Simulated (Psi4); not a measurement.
**GeF2 (SMILES [F][Ge][F]) at wB97X/def2-TZVPP**

What is the energy change on altering one bond length of GeF2 at wB97X/def2-TZVPP? 

The calculation is run with Psi4 1.11.

## (1) Starting point

The species is GeF2 (3 atoms), meant as a singlet with charge 0. SMILES: `[F][Ge][F]`. Geometry: relaxed at PBE0-D4/def2-TZVP.

Bond lengths: F1–Ge2 1.745 Å, Ge2–F3 1.745 Å. Angles: F1–Ge2–F3 97.2°.

## (2) Energy and gradient at wB97X/def2-TZVPP

Input file f2ge.py:

```python
import psi4

psi4.set_memory('1600 MB')
psi4.set_num_threads(1)
psi4.core.set_output_file('run.log', False)

m = psi4.geometry("""
0 1
F
Ge 1 1.74478
F 2 1.744835 1 97.24431
symmetry c1
""")

options = {'basis': 'def2-TZVPP', 'puream': True, 'e_convergence': 1e-09, 'd_convergence': 1e-08, 'scf_type': 'pk', 'dft_radial_points': 99, 'dft_spherical_points': 590}
psi4.set_options(options)

e, wfn = psi4.gradient('WB97X', return_wfn=True)
psi4.oeprop(wfn, 'MAYER_INDICES', 'QUADRUPOLE', 'WIBERG_LOWDIN_INDICES', title='WB97X')
print('gradient / Eh bohr^-1')
print(e.np.round(6))
print(f'energy = {wfn.energy():.10f} Eh')
```

Command:

```bash
$ python f2ge.py
```

run.log:

```text
[...]
  Running in c1 symmetry.
[...]
  Nuclear repulsion =  191.062725833726915
[...]
  Multiplicity = 1
[...]
  Nalpha       = 25
  Nbeta        = 25
[...]
    Number of basis functions: 110
[...]
   @RKS iter   1: -2275.64519402853557   -2.81126e+00   2.61726e-02 ADIIS/DIIS
[...]
   @RKS iter  12: -2276.86243511630846   -5.00222e-12   3.12598e-09 DIIS
[...]
    Orbital Energies [Eh]
    ---------------------
    Doubly Occupied:
       1A   -398.610764     2A    -49.859079     3A    -44.382746
       4A    -44.380339     5A    -44.379384     6A    -24.717247
       7A    -24.717229     8A     -6.373485     9A     -4.552748
      10A     -4.546663    11A     -4.542991    12A     -1.393003
      13A     -1.389199    14A     -1.380153    15A     -1.377041
      16A     -1.372271    17A     -1.284067    18A     -1.254072
      19A     -0.670443    20A     -0.568104    21A     -0.546260
      22A     -0.544283    23A     -0.517509    24A     -0.504474
      25A     -0.414778
[...]
  @RKS Final Energy: -2276.86243511630846
   => Energetics <=
    Nuclear Repulsion Energy =            191.0627258337269154
    One-Electron Energy =               -3554.3637337854606812
    Two-Electron Energy =                1164.2130216844302595
    DFT Exchange-Correlation Energy =     -77.7744488490046564
    Empirical Dispersion Energy =           0.0000000000000000
    VV10 Nonlocal Energy =                  0.0000000000000000
    Total Energy =                      -2276.8624351163084611
[...]
  -Total Gradient:
     Atom            X                  Y                   Z
    ------   -----------------  -----------------  -----------------
       1       -0.000099015824    -0.001304251199     0.000000000000
       2        0.001613072377     0.001446976053    -0.000000000001
       3       -0.001280184217     0.000063013476    -0.000000000000
[...]
 Multipole Moments:
 ------------------------------------------------------------------------------------
     Multipole            Electronic (a.u.)      Nuclear  (a.u.)        Total (a.u.)
 ------------------------------------------------------------------------------------
 L = 1.  Multiply by 2.5417464519 to convert [e a0] to [Debye]
 Dipole X            :         -2.4254539            1.6758812           -0.7495727
 Dipole Y            :         -2.1364634            1.4762835           -0.6601799
 Dipole Z            :          0.0000000            0.0000000            0.0000000
 Magnitude           :                                                    0.9988478
 L = 2.  Multiply by 1.3450342976 to convert [e a0^2] to [Debye ang]
 Quadrupole XX       :       -100.6757177           79.0151411          -21.6605766
 Quadrupole XY       :         28.3418408          -27.4587760            0.8830648
[...]
```

On the terminal:

```text
gradient / Eh bohr^-1
[[-9.900e-05 -1.304e-03  0.000e+00]
 [ 1.613e-03  1.447e-03 -0.000e+00]
 [-1.280e-03  6.300e-05 -0.000e+00]]
energy = -2276.8624351163 Eh
```

It took 23 s on 1 thread of Intel Xeon 6975P-C (Granite Rapids), shared host; peak memory 0.68 GiB.

## (3) The distorted shape, same level

Input file input.json:

```json
{
 "schema_name": "qcschema_input",
 "schema_version": 1,
 "molecule": {
  "schema_name": "qcschema_molecule",
  "schema_version": 2,
  "symbols": ["F", "Ge", "F"],
  "geometry": [-1.64956461, -2.31074199, -1.17192688, 1.2047004, -0.55784715, 0.60509031, 0.05215644, 2.51730417, 0.31010406],
  "molecular_charge": 0,
  "molecular_multiplicity": 1,
  "fix_symmetry": "c1"
 },
 "driver": "gradient",
 "model": {
  "method": "wb97x",
  "basis": "def2-TZVPP"
 },
 "keywords": {
  "puream": true,
  "e_convergence": 1e-09,
  "d_convergence": 1e-08,
  "scf_type": "pk",
  "dft_radial_points": 99,
  "dft_spherical_points": 590,
  "scf_properties": ["WIBERG_LOWDIN_INDICES", "DIPOLE", "LOWDIN_CHARGES"]
 }
}
```

Command:

```bash
$ psi4 --qcschema input.json -n 1 --memory 1600MB
```

stdout:

```text
[...]
  Running in c1 symmetry.
[...]
  Nuclear repulsion =  178.498649809731120
[...]
  Multiplicity = 1
[...]
  Nalpha       = 25
  Nbeta        = 25
[...]
    Number of basis functions: 110
[...]
   @RKS iter   1: -2275.64741470371973   -3.07664e+00   2.60008e-02 ADIIS/DIIS
[...]
   @RKS iter  12: -2276.84197414836399   -1.59162e-11   6.71014e-09 DIIS
[...]
    Orbital Energies [Eh]
    ---------------------
    Doubly Occupied:
       1A   -398.637779     2A    -49.885155     3A    -44.408647
       4A    -44.406880     5A    -44.405580     6A    -24.736008
       7A    -24.671423     8A     -6.397044     9A     -4.575752
      10A     -4.570018    11A     -4.566741    12A     -1.412480
      13A     -1.402665    14A     -1.402570    15A     -1.400037
      16A     -1.395334    17A     -1.286508    18A     -1.207837
      19A     -0.668981    20A     -0.552077    21A     -0.548084
      22A     -0.531053    23A     -0.469372    24A     -0.465571
      25A     -0.426219
[...]
  @RKS Final Energy: -2276.84197414836399
   => Energetics <=
    Nuclear Repulsion Energy =            178.4986498097311198
    One-Electron Energy =               -3528.9262407098640324
    Two-Electron Energy =                1151.3058976391369015
    DFT Exchange-Correlation Energy =     -77.7202808873678350
    Empirical Dispersion Energy =           0.0000000000000000
    VV10 Nonlocal Energy =                  0.0000000000000000
    Total Energy =                      -2276.8419741483639882
[...]
 Multipole Moments:
 ------------------------------------------------------------------------------------
     Multipole            Electronic (a.u.)      Nuclear  (a.u.)        Total (a.u.)
 ------------------------------------------------------------------------------------
 L = 1.  Multiply by 2.5417464519 to convert [e a0] to [Debye]
 Dipole X            :          3.8154378           -2.3102038            1.5052340
 Dipole Y            :         -0.7158096            0.6806906           -0.0351190
 Dipole Z            :         -0.0000000           -0.0000000           -0.0000000
 Magnitude           :                                                    1.5056436
[...]
  -Total Gradient:
     Atom            X                  Y                   Z
    ------   -----------------  -----------------  -----------------
       1       -0.059237177338    -0.030949297694     0.000000000000
       2        0.061573282537     0.025398569719     0.000000000000
       3       -0.002322976782     0.005878537375     0.000000000000
[...]
```

The result, in JSON:

```text
{
 "driver": "gradient",
 "model": {
  "method": "wb97x",
  "basis": "def2-TZVPP"
 },
 "success": true,
 "return_result": [-0.059237177338414826, -0.030949297693980745, 9.356649312056342e-15, 0.06157328253664973, 0.025398569718645153, 2.32886506545402e-13, -0.0023229767820064848, 0.005878537375272913, 1.2325275897580797e-14],
 "properties": {
  "calcinfo_nbasis": 110,
  "calcinfo_nmo": 110,
  "calcinfo_nalpha": 25,
  "calcinfo_nbeta": 25,
  "calcinfo_natom": 3,
  "nuclear_repulsion_energy": 178.49864980973112,
  "return_energy": -2276.841974148364,
  "return_gradient": [-0.059237177338414826, -0.030949297693980745, 9.356649312056342e-15, 0.06157328253664973, 0.025398569718645153, 2.32886506545402e-13, -0.0023229767820064848, 0.005878537375272913, 1.2325275897580797e-14],
  "scf_one_electron_energy": -3528.926240709864,
  "scf_two_electron_energy": 1151.305897639137,
  "scf_xc_energy": -77.72028088736784,
  "scf_dipole_moment": [1.505233964391389, -0.03511896753718258, -2.668071709167201e-15],
  "scf_total_energy": -2276.841974148364,
  "scf_total_gradient": [-0.059237177338414826, -0.030949297693980745, 9.356649312056342e-15, 0.06157328253664973, 0.025398569718645153, 2.32886506545402e-13, -0.0023229767820064848, 0.005878537375272913, 1.2325275897580797e-14],
  "scf_iterations": 12
 }
}
```

Wall time 23 s (1 thread of Intel Xeon 6975P-C (Granite Rapids), shared host); peak memory 0.69 GiB.

## (4) What came out

At wB97X/def2-TZVPP:

```
                                                          quantity           value
                                         first shape: total energy  -2276.86244 Eh
                                        first shape: dipole moment          2.54 D
                                          first shape: HOMO energy       -11.29 eV
                                          first shape: LUMO energy        -0.51 eV
                                        first shape: HOMO–LUMO gap        10.77 eV
                             first shape: largest force on an atom      0.111 eV/Å
                                     distorted shape: total energy  -2276.84197 Eh
                                    distorted shape: dipole moment          3.83 D
                                      distorted shape: HOMO energy       -11.60 eV
                                      distorted shape: LUMO energy        -1.07 eV
                                    distorted shape: HOMO–LUMO gap        10.53 eV
                         distorted shape: largest force on an atom      3.437 eV/Å
energy change with the F1–Ge2 bond stretched from 1.745 to 2.007 Å        0.557 eV
```

With the F1–Ge2 bond stretched from 1.745 to 2.007 Å the energy rises by 0.56 eV (12.8 kcal/mol). The first shape isn't relaxed at this level, so the change isn't measured from a minimum.
